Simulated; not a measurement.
# InBiS3: a trial structure relaxed

The task: take a trial cell of InBiS3 to zero force and stress.

Method: DFT PBE, scalar-relativistic, plane waves, PAW.

## 1. Starting point

Symmetry: P3m1, No. 156, trigonal system. The conventional cell has a = 4.639 Å, b = 4.639 Å, c = 8.343 Å, α = 90.00°, β = 90.00°, γ = 120.00°. In (site symmetry 3m) is surrounded by 2 S at 2.22 to 2.39 Å. Bi (site symmetry 3m) is surrounded by 3 S at 2.68 Å. Around S (site symmetry 3m) lie 1 S at 1.65 Å. S (site symmetry 3m) is surrounded by 1 S at 1.65 Å and 1 In at 2.39 Å. S (site symmetry 3m) is surrounded by 1 S at 2.07 Å and 1 In at 2.22 Å and 3 Bi at 2.68 Å.

Structure file:

```xyz
5
Lattice="4.6389 0.0000 0.0000 -2.3194 4.0174 0.0000 0.0000 0.0000 8.3429" Properties=species:S:1:pos:R:3 pbc="T T T"
In    0.0000    0.0000    6.2015
Bi    0.0000    2.6782    0.0276
S     0.0000    0.0000    2.1554
S     0.0000    0.0000    3.8076
S     0.0000    0.0000    0.0828
```

Recipe of the guess: random cell by space group and Wyckoff sites (P3m1, No. 156). Lengths come from tabulated atomic sizes and are only a guess.

## 2. The guess as it stands, on a coarse mesh

input.yaml

```yaml
crystal:
  lattice:
    - [4.63885591, 0.0, 0.0]
    - [-2.31942795, 4.01736706, 0.0]
    - [0.0, 0.0, 8.34288797]
  atoms:
    - { symbol: In, position: [0.0, 0.0, 0.74333175] }
    - { symbol: Bi, position: [0.33333333, 0.66666667, 0.00330613] }
    - { symbol: S, position: [0.0, 0.0, 0.25834677] }
    - { symbol: S, position: [0.0, 0.0, 0.45638464] }
    - { symbol: S, position: [0.0, 0.0, 0.00992279] }
basis:
  ecutwfc: 420
kpoints:
  mp_grid: { grid: [6, 6, 2] }
hamiltonian:
  xc: pbe
scf:
  occupations: { method: gaussian, width: 0.1 }
  lower_state_search: "off"
output:
  forces: true
  stress: true
  eigenvalues: true
```

Launch:

```console
$ dft run input.yaml --threads 1 --pin off --max-ram 2560MiB --backend cpu --events-out ev --progress --plain --runs-dir out
```

The log of the run (excerpt; [...] marks lines left out):

```text
[...]
SCF converged after 11 iterations
Free energy (F): -20693.788340 eV
[...]
E sigma→0 (E₀):  -20693.774448 eV
Entropy (-TS):   -0.027784 eV (-5.557 meV/atom)
Fermi energy:    5.678853 eV
[...]
--- Forces (eV/Å), atoms counted from 1 ---
  atom   1  In    -0.00000000    -0.00000000    -3.62379807
  atom   2  Bi    -0.00000000     0.00000000    -0.19025848
  atom   3  S     -0.00000000    -0.00000000   -13.60846915
  atom   4  S      0.00000000     0.00000000    16.77586470
  atom   5  S      0.00000000    -0.00000000     0.64666833
[...]
--- Stress (GPa, compression-positive) ---
        2.732133       0.000000       0.000000
        0.000000       2.732133       0.000000
        0.000000       0.000000      57.100485
  P = ⅓ Tr σ = 20.8549 GPa (208.549 kbar)
--- Band table (eV; the first three rows and the last of 14) ---
  k-point 0: bands = ["-18.0907", "-18.0907", "-17.9159", "-17.9159", "-17.9018", "-12.7083", "-10.8205", "-9.3591", "-9.1061", "-9.1061", "-8.9802", "-8.9802", "-5.5792", "-3.6042", "-2.1914", "-0.2765", "-0.2765", "0.8466", "1.1685", "1.1685", "5.2285", "5.2591", "5.2591", "5.8692", [...]
[...]
```

It took 6.7 s on 1 thread of Arm Neoverse V2, shared host; peak memory 0.36 GiB.

From the probe: pressure 20.9 GPa, largest force 16.78 eV/Å, gap on this mesh none (metal). A guess like this is first relaxed loosely on the coarse mesh.

## 3. Rough relaxation on the coarse mesh

Changes to input.yaml since step 2:

```diff
@@ -24 +24,6 @@
   eigenvalues: true
+relax:
+  adjacent_minimum: "off"
+  f_tol: 0.04
+  max_steps: 70
+  cell: { stress_tol: 0.4 }
```

Launch:

```console
$ dft run input.yaml --threads 1 --pin off --max-ram 2560MiB --backend cpu --events-out ev --progress --plain --runs-dir out
```

The log of the run:

```text
Warning: RAYON_NUM_THREADS=1 ignored (pool sized by the plan → 1); use --threads N
Engine: dft, aarch64-unknown-linux-gnu
Pseudopotentials: kind: paw
Pseudopotential: In, paw, valence charge 13, recommended cutoff 420 eV (normal), In.paw
Pseudopotential: Bi, paw, valence charge 15, recommended cutoff 420 eV (normal), Bi.paw
Pseudopotential: S, paw, valence charge 6, recommended cutoff 420 eV (normal), S.paw
Functional definition: PBE
  parameter kappa = 0.804
  parameter beta = 0.06672455060314922
  exchange = pbe_x(kappa = kappa, mu = beta*pi^2/3)
  correlation = pbe_c(beta = beta)
Crystal: 5 atoms, lattice volume = 155.478 Å³
Basis set: ecut = 420 eV, 3021 PW (Γ), exchange–correlation on 64×64×120 points (8 copies of the dense FFT grid, shifted against one another)
Bands: 28, of which v1, the nominal top of the filled ones, is band 23 counted from 1 (22 counted from 0)
Symmetry: 6 space group operations
Space group: P3m1 (ITA 156), of the structure as read, at distance tolerance 5.4e-5 Å
k-points: 14 of 72 (time reversal used)
Non-local potential: In, projectors of the file, l = 0: 2, l = 1: 2, l = 2: 2, l = 3: 2
Non-local potential: Bi, projectors of the file, l = 0: 2, l = 1: 2, l = 2: 2, l = 3: 2
Non-local potential: S, projectors of the file, l = 0: 2, l = 1: 2, l = 2: 2
PAW form: soft (Blöchl's): semilocal exchange-correlation on the pseudo side does not see the compensation charge
PAW one-centre angular grid: In, 590 points (default); XC on 64 Gauss nodes
PAW one-centre angular grid: Bi, 590 points (default); XC on 64 Gauss nodes
PAW one-centre angular grid: S, 110 points (default); XC on 64 Gauss nodes
Initial density: superposition of atomic densities (neutral atoms: chi_scale 0, normalization atom), corrected by the library's trained network
Initial wavefunctions: pseudopotential atomic-orbital guess
Functional: x = pbe(κ = 0.804, μ = 0.2195149727645171), c = pbe(β = 0.06672455060314922)
SCF iter   1: F=—  HF=-20693.918372 eV  |F-HF|=—  |Δ(HF+E_count)|=         —  Δρ=1.08e-2  dr2=9.96e-1  ethr=1.77e-3  ⟨swp⟩=7.6  Hψ=1990  notcnv=0
preconditioner: auto → LDOS  [metal: Δε(μ)=0.036 eV  Ē_g=11.145 eV  σ=0.100 eV  W_gap=0.20  n_scr=34 (ndim 8)  ℏωp=17.9 eV  f_vac=0.147  D(μ)=2.64/eV (n_scr^D=22)  β→1.0]
SCF iter   2: F=—  HF=-20693.886854 eV  |F-HF|=—  |Δ(HF+E_count)|=   3.15e-2  Δρ=1.16e-2  dr2=1.17e0  ethr=1.77e-3  ⟨swp⟩=3.0  Hψ=653  notcnv=0  defer=3
SCF iter   3: F=—  HF=-20693.791086 eV  |F-HF|=—  |Δ(HF+E_count)|=   9.58e-2  Δρ=2.11e-3  dr2=2.90e-2  ethr=1.77e-3  ⟨swp⟩=2.4  Hψ=501  notcnv=0  defer=3
SCF iter   4: F=—  HF=-20693.789195 eV  |F-HF|=—  |Δ(HF+E_count)|=   1.89e-3  Δρ=1.02e-3  dr2=3.45e-3  ethr=6.30e-5  ⟨swp⟩=1.8  Hψ=606  notcnv=0  defer=3
SCF iter   5: F=—  HF=-20693.788824 eV  |F-HF|=—  |Δ(HF+E_count)|=   3.70e-4  Δρ=6.09e-4  dr2=2.30e-3  ethr=7.51e-6  ⟨swp⟩=2.2  Hψ=582  notcnv=0  defer=3
SCF iter   6: F=—  HF=-20693.788574 eV  |F-HF|=—  |Δ(HF+E_count)|=   2.50e-4  Δρ=3.54e-4  dr2=6.27e-4  ethr=4.99e-6  ⟨swp⟩=2.0  Hψ=417  notcnv=0  defer=3
SCF iter   7: F=—  HF=-20693.788489 eV  |F-HF|=—  |Δ(HF+E_count)|=   8.50e-5  Δρ=1.41e-4  dr2=8.07e-5  ethr=1.36e-6  ⟨swp⟩=1.6  Hψ=406  notcnv=0  defer=3
SCF iter   8: F=—  HF=-20693.788340 eV  |F-HF|=—  |Δ(HF+E_count)|=   1.49e-4  Δρ=4.85e-5  dr2=1.34e-5  ethr=1.75e-7  ⟨swp⟩=2.6  Hψ=653  notcnv=0  defer=3
SCF iter   9: F=—  HF=-20693.788340 eV  |F-HF|=—  |Δ(HF+E_count)|=   1.08e-8  Δρ=1.64e-5  dr2=1.10e-6  ethr=2.91e-8  ⟨swp⟩=2.3  Hψ=494  notcnv=0  defer=3
SCF iter  10: F=—  HF=-20693.788340 eV  |F-HF|=—  |Δ(HF+E_count)|=   2.23e-8  Δρ=5.84e-6  dr2=1.29e-7  ethr=2.40e-9  ⟨swp⟩=2.1  Hψ=491  notcnv=0  defer=3
SCF iter  11: F=-20693.788340 eV  HF=-20693.788340 eV  |F-HF|=1.72e-9  |Δ(HF+E_count)|=   1.10e-8  Δρ=1.64e-6  dr2=5.17e-9  ethr=2.17e-10  ⟨swp⟩=6.5  Hψ=1505  notcnv=0
SCF 1 converged in 11 iterations: F = -20693.788340 eV  dr2 = 5.17e-9
relax step   1: F+E_penalty+E_count = -20693.78834039 eV  Δ(F+E_penalty+E_count) = +0.000e0 eV  max|allowed force component| = 1.678e1 eV/Å  Δτ_max = 0.0000 Å  P = +20.855 GPa  Ω = 155.478 Å³  (11 SCF iters, dr2 threshold 1.00e-7 eV, accepted)
[... from here on, the SCF cycles and remarks between the steps are left out, and one step in 2 is shown ...]
relax step   2: F+E_penalty+E_count = -20697.00581304 eV  Δ(F+E_penalty+E_count) = -3.217e0 eV  max|allowed force component| = 4.576e0 eV/Å  Δτ_max = 0.1005 Å  P = +9.223 GPa  Ω = 165.058 Å³  energy of the carried Pulay correction = -1.506e-3 eV  (9 SCF iters, dr2 threshold 5.00e-7 eV, accepted)
relax step   4: F+E_penalty+E_count = -20698.21520565 eV  Δ(F+E_penalty+E_count) = -3.034e-1 eV  max|allowed force component| = 7.647e-1 eV/Å  Δτ_max = 0.1950 Å  P = +0.866 GPa  Ω = 186.691 Å³  energy of the carried Pulay correction = -4.599e-3 eV  (8 SCF iters, dr2 threshold 5.00e-7 eV, accepted)
relax step   6: F+E_penalty+E_count = -20698.35314671 eV  Δ(F+E_penalty+E_count) = -2.090e-2 eV  max|allowed force component| = 4.435e-1 eV/Å  Δτ_max = 0.0637 Å  P = -0.095 GPa  Ω = 186.538 Å³  energy of the carried Pulay correction = -4.579e-3 eV  (9 SCF iters, dr2 threshold 5.00e-7 eV, accepted)
relax step   8: F+E_penalty+E_count = -20698.39612496 eV  Δ(F+E_penalty+E_count) = -2.506e-2 eV  max|allowed force component| = 3.344e-1 eV/Å  Δτ_max = 0.0504 Å  P = -0.006 GPa  Ω = 182.191 Å³  energy of the carried Pulay correction = -3.988e-3 eV  (9 SCF iters, dr2 threshold 5.00e-7 eV, accepted)
relax step  10: F+E_penalty+E_count = -20698.41742444 eV  Δ(F+E_penalty+E_count) = -2.130e-2 eV  max|allowed force component| = 3.734e-1 eV/Å  Δτ_max = 0.0347 Å  P = -0.207 GPa  Ω = 182.765 Å³  energy of the carried Pulay correction = -4.067e-3 eV  (12 SCF iters, accepted)
relax step  12: F+E_penalty+E_count = -20698.47754058 eV  Δ(F+E_penalty+E_count) = -1.992e-2 eV  max|allowed force component| = 2.087e-1 eV/Å  Δτ_max = 0.0183 Å  P = -0.092 GPa  Ω = 180.837 Å³  energy of the carried Pulay correction = -3.801e-3 eV  (7 SCF iters, dr2 threshold 5.00e-7 eV, accepted)
relax step  14: F+E_penalty+E_count = -20698.59619622 eV  Δ(F+E_penalty+E_count) = -7.600e-2 eV  max|allowed force component| = 6.101e-1 eV/Å  Δτ_max = 0.1229 Å  P = +0.023 GPa  Ω = 169.242 Å³  energy of the carried Pulay correction = -2.137e-3 eV  (9 SCF iters, dr2 threshold 5.00e-7 eV, accepted)
relax step  16: F+E_penalty+E_count = -20698.64541059 eV  Δ(F+E_penalty+E_count) = -1.391e-2 eV  max|allowed force component| = 4.171e-1 eV/Å  Δτ_max = 0.1100 Å  P = +0.215 GPa  Ω = 156.124 Å³  energy of the carried Pulay correction = -1.045e-4 eV  (7 SCF iters, dr2 threshold 5.00e-7 eV, accepted)
relax step  18: F+E_penalty+E_count = -20698.66873644 eV  Δ(F+E_penalty+E_count) = -7.902e-3 eV  max|allowed force component| = 1.553e-1 eV/Å  Δτ_max = 0.0171 Å  P = -0.107 GPa  Ω = 154.629 Å³  energy of the carried Pulay correction = +1.380e-4 eV  (6 SCF iters, dr2 threshold 5.00e-7 eV, accepted)
relax step  20: F+E_penalty+E_count = -20698.68563171 eV  Δ(F+E_penalty+E_count) = -2.025e-4 eV  max|allowed force component| = 5.315e-1 eV/Å  Δτ_max = 0.0927 Å  P = +0.092 GPa  Ω = 135.820 Å³  energy of the carried Pulay correction = +3.402e-3 eV  (9 SCF iters, dr2 threshold 5.00e-7 eV, rejected (line search))
relax step  22: F+E_penalty+E_count = -20698.70834241 eV  Δ(F+E_penalty+E_count) = +7.527e-3 eV  max|allowed force component| = 3.141e-1 eV/Å  Δτ_max = 0.0365 Å  P = +0.578 GPa  Ω = 142.835 Å³  energy of the carried Pulay correction = +2.136e-3 eV  (7 SCF iters, dr2 threshold 5.00e-7 eV, rejected (line search))
relax step  24: F+E_penalty+E_count = -20698.72041494 eV  Δ(F+E_penalty+E_count) = -1.601e-3 eV  max|allowed force component| = 7.285e-2 eV/Å  Δτ_max = 0.0174 Å  P = +0.476 GPa  Ω = 140.715 Å³  energy of the carried Pulay correction = +2.512e-3 eV  (6 SCF iters, dr2 threshold 5.00e-7 eV, accepted)
relax step  26: F+E_penalty+E_count = -20698.72397196 eV  Δ(F+E_penalty+E_count) = -9.996e-4 eV  max|allowed force component| = 6.496e-2 eV/Å  Δτ_max = 0.0064 Å  P = -0.044 GPa  Ω = 141.186 Å³  energy of the carried Pulay correction = +2.428e-3 eV  (7 SCF iters, dr2 threshold 4.83e-7 eV, accepted)
relax step  28: F+E_penalty+E_count = -20698.73760461 eV  Δ(F+E_penalty+E_count) = -5.597e-3 eV  max|allowed force component| = 1.911e-1 eV/Å  Δτ_max = 0.0110 Å  P = -0.167 GPa  Ω = 140.321 Å³  energy of the carried Pulay correction = +2.583e-3 eV  (8 SCF iters, dr2 threshold 5.00e-7 eV, accepted)
relax step  30: F+E_penalty+E_count = -20697.02303918 eV  Δ(F+E_penalty+E_count) = +1.734e0 eV  max|allowed force component| = 1.425e1 eV/Å  Δτ_max = 0.1858 Å  P = +11.011 GPa  Ω = 137.494 Å³  energy of the carried Pulay correction = +3.094e-3 eV  (9 SCF iters, dr2 threshold 5.00e-7 eV, rejected (line search))
relax step  32: F+E_penalty+E_count = -20698.77234632 eV  Δ(F+E_penalty+E_count) = -9.195e-3 eV  max|allowed force component| = 1.697e-1 eV/Å  Δτ_max = 0.0343 Å  P = +0.384 GPa  Ω = 138.528 Å³  energy of the carried Pulay correction = +2.906e-3 eV  (7 SCF iters, dr2 threshold 5.00e-7 eV, accepted)
relax step  34: F+E_penalty+E_count = -20698.77576813 eV  Δ(F+E_penalty+E_count) = -3.915e-4 eV  max|allowed force component| = 2.204e-2 eV/Å  Δτ_max = 0.0033 Å  P = -0.009 GPa  Ω = 141.251 Å³  energy of the carried Pulay correction = +2.417e-3 eV  (6 SCF iters, dr2 threshold 5.00e-7 eV, accepted)
relax step  36: F+E_penalty+E_count = -20699.11626941 eV  Δ(F+E_penalty+E_count) = -1.332e-1 eV  max|allowed force component| = 3.588e-1 eV/Å  Δτ_max = 0.0589 Å  P = +1.761 GPa  Ω = 139.965 Å³  energy of the carried Pulay correction = +9.295e-5 eV  (6 SCF iters, dr2 threshold 5.00e-7 eV, accepted)
relax step  38: F+E_penalty+E_count = -20699.28007519 eV  Δ(F+E_penalty+E_count) = -5.202e-2 eV  max|allowed force component| = 1.126e0 eV/Å  Δτ_max = 0.0497 Å  P = +1.826 GPa  Ω = 138.511 Å³  energy of the carried Pulay correction = +1.415e-4 eV  (7 SCF iters, dr2 threshold 5.00e-7 eV, accepted)
relax step  40: F+E_penalty+E_count = -20699.34946362 eV  Δ(F+E_penalty+E_count) = -1.541e-2 eV  max|allowed force component| = 3.774e-1 eV/Å  Δτ_max = 0.0837 Å  P = -0.557 GPa  Ω = 141.147 Å³  energy of the carried Pulay correction = -2.584e-4 eV  (11 SCF iters, dr2 threshold 5.00e-7 eV, accepted)
relax step  42: F+E_penalty+E_count = -20699.37716940 eV  Δ(F+E_penalty+E_count) = -7.660e-3 eV  max|allowed force component| = 3.288e-2 eV/Å  Δτ_max = 0.0000 Å  P = +0.156 GPa  Ω = 139.303 Å³  stress off target by 4.87e-1 GPa  SCF on the basis re-selected at this cell (its energy is not comparable with the rows above)  (6 SCF iters)
relax step  44: F+E_penalty+E_count = -20699.38121705 eV  Δ(F+E_penalty+E_count) = -2.614e-4 eV  max|allowed force component| = 3.422e-2 eV/Å  Δτ_max = 0.0000 Å  P = -0.054 GPa  Ω = 141.242 Å³  stress off target by 6.25e-2 GPa  SCF on the basis re-selected at this cell (its energy is not comparable with the rows above)  (6 SCF iters)
[... 1 line left out ...]
SCF converged after 6 iterations
Free energy (F): -20699.381217 eV
Harris-Foulkes:  -20699.381217 eV  (|F-HF|=2.36e-10)
Internal energy: -20699.354333 eV  (E = F + TS)
E sigma→0 (E₀):  -20699.367775 eV
Entropy (-TS):   -0.026884 eV (-5.377 meV/atom)
Fermi energy:    6.299237 eV
--- Per-component energies (eV) ---
  E_band       = -248.621791
  E_kinetic    = 855.928532
  E_local      = -4612.126996  (includes V_loc(G=0)·N_el)
  E_nonlocal   = 1014.324640
  E_hartree    = 1796.424464
  E_xc         = -654.181334
  E_vxc        = -500.365145  (∫ρ·V_xc dr)
  E_paw        = -16615.686484  (= ΣΔE_a)
  E_vpaw       = -599.231613  (= ΣTr[D̂ρ^β])
  E_aug_tail   = -0.000399  (compensation charges beyond the density's cutoff)
  E_ewald      = -2484.036758
  E_smearing   = -0.026884  (= −TS)
  E_closure    = 0.000000  (closes the sum)
  Σ components = -20699.381217   (vs F -20699.381217, Δ=0.00e0)
--- Forces (eV/Å), atoms counted from 1 ---
  atom   1  In    -0.00000000     0.00000000     0.02740603
  atom   2  Bi     0.00000000     0.00000000    -0.03422096
  atom   3  S     -0.00000000     0.00000000     0.01912411
  atom   4  S     -0.00000000     0.00000000     0.00114875
  atom   5  S      0.00000000    -0.00000000    -0.01344238
  max |Σ_I F_I| component: 1.56e-5 eV/Å
--- Stress (GPa, compression-positive) ---
       -0.062518      -0.000000       0.000000
       -0.000000      -0.062518      -0.000000
        0.000000      -0.000000      -0.038088
  P = ⅓ Tr σ = -0.0544 GPa (-0.544 kbar)
--- Band table (eV; the first three rows and the last of 14) ---
[... 4 lines left out ...]
--- Relaxed structure (41 steps of the walk, 37 accepted, 3 SCFs on fresh bases) ---
  F+E_penalty+E_count = -20699.38121705 eV   max|allowed force component| = 3.422e-2 eV/Å   (the final SCF, on the basis selected at the relaxed cell)
  cell:  # Å, volume = 141.2415 Å³
    - [3.5278494419649946, -2.1953740147449395e-9, 9.848275990886611e-17]
    - [-1.7639247190812477, 3.0552072385661284, 3.5383302034822916e-26]
    - [1.7711924004395498e-16, 1.0225984084455873e-16, 13.104234782467977]
  atoms:
    - { symbol: In, position: [3.683422311528864e-17, -5.115686478796746e-17, 0.6940516649254814] }
    - { symbol: Bi, position: [0.3333333333333334, 0.6666666666666667, -0.07090415982709555] }
    - { symbol: S, position: [5.3673542493985295e-17, -4.273720509408154e-17, 0.31862129704614006] }
    - { symbol: S, position: [4.574269582804902e-17, -4.6702628429186775e-17, 0.4650620204670291] }
    - { symbol: S, position: [5.2791869521196177e-17, -4.3178041580713665e-17, 0.0644612573884452] }
```

It took 5 min on 1 thread of Arm Neoverse V2, shared host; peak memory 0.39 GiB.

Step by step:

| step | E - E(step 1) (eV/cell) | largest force component (eV/Å) | pressure (GPa) | volume (Å³) |
| --- | --- | --- | --- | --- |
| 1 | 0.0000 | 16.7759 | 20.85 | 155.48 |
| 2 | -3.2175 | 4.5759 | 9.22 | 165.06 |
| 3 | -4.1235 | 2.0806 | 3.04 | 181.89 |
| 4 | -4.4269 | 0.7647 | 0.87 | 186.69 |
| 5 | -4.5439 | 0.5398 | -0.03 | 188.45 |
| 6 | -4.5648 | 0.4435 | -0.10 | 186.54 |
| 7 | -4.5827 | 0.3870 | -0.04 | 183.91 |
| 8 | -4.6078 | 0.3344 | -0.01 | 182.19 |
| 9 | -4.5392 | 2.0295 | 1.38 | 177.85 |
| 10 | -4.6291 | 0.3734 | -0.21 | 182.77 |
| 11 | -4.6693 | 0.4005 | 0.11 | 183.58 |
| 12 | -4.6892 | 0.2087 | -0.09 | 180.84 |
| 13 | -4.7319 | 0.3049 | 0.04 | 175.48 |
| 14 | -4.8079 | 0.6101 | 0.02 | 169.24 |
| 15 | -4.8432 | 0.2646 | -0.24 | 163.58 |
| 16 | -4.8571 | 0.4171 | 0.21 | 156.12 |
| 17 | -4.8725 | 0.1850 | -0.11 | 155.85 |
| 18 | -4.8804 | 0.1553 | -0.11 | 154.63 |
| 19 | -4.8971 | 0.3245 | -0.21 | 149.50 |
| 20 | -4.8973 | 0.5315 | 0.09 | 135.82 |
| 21 | -4.9275 | 0.1951 | -0.17 | 142.42 |
| 22 | -4.9200 | 0.3141 | 0.58 | 142.83 |
| 23 | -4.9305 | 0.1388 | -0.28 | 142.19 |
| 24 | -4.9321 | 0.0728 | 0.48 | 140.72 |
| 25 | -4.9346 | 0.0879 | 0.07 | 141.13 |
| 26 | -4.9356 | 0.0650 | -0.04 | 141.19 |
| 27 | -4.9437 | 0.1560 | -0.04 | 140.61 |
| 28 | -4.9493 | 0.1911 | -0.17 | 140.32 |
| 29 | -4.9689 | 0.3044 | -0.47 | 141.00 |
| 30 | -3.2347 | 14.2476 | 11.01 | 137.49 |
| 31 | -4.9748 | 0.3270 | -0.20 | 140.18 |
| 32 | -4.9840 | 0.1697 | 0.38 | 138.53 |
| 33 | -4.9870 | 0.0421 | -0.20 | 141.09 |
| 34 | -4.9874 | 0.0220 | -0.01 | 141.25 |
| 35 | -5.1947 | 0.0710 | 1.73 | 141.25 |
| 36 | -5.3279 | 0.3588 | 1.76 | 139.96 |
| 37 | -5.4397 | 0.4534 | 0.10 | 140.12 |
| 38 | -5.4917 | 1.1260 | 1.83 | 138.51 |
| 39 | -5.5457 | 0.3431 | 0.59 | 132.61 |
| 40 | -5.5611 | 0.3774 | -0.56 | 141.15 |
| 41 | -5.5812 | 0.0365 | 0.05 | 139.30 |
| 42 | -5.5888 | 0.0329 | 0.16 | 139.30 |
| 43 | -5.5926 | 0.0343 | -0.05 | 141.24 |
| 44 | -5.5929 | 0.0342 | -0.05 | 141.24 |

Step 1 is the start. Steps 35, 42, 44 each repeat the geometry before them on a plane-wave basis chosen anew, so the energy can jump there without any move. Steps 9, 20, 22, 30 were tried and not accepted.

|  | before | after | change |
| --- | --- | --- | --- |
| a (Å) | 4.639 | 3.528 | -24.0 % |
| b (Å) | 4.639 | 3.528 | -24.0 % |
| c (Å) | 8.343 | 13.104 | +57.1 % |
| volume (Å³/atom) | 31.10 | 28.25 | -9.2 % |
| shortest distance (Å) | 1.652 | 1.919 | +16.1 % |
| space group (0.01 Å) | P3m1 | P3m1 | same |

Forces and stress were held to the start's 6 operations: a distortion of lower symmetry was not tested.

(Part 1 of 2 ends here.)
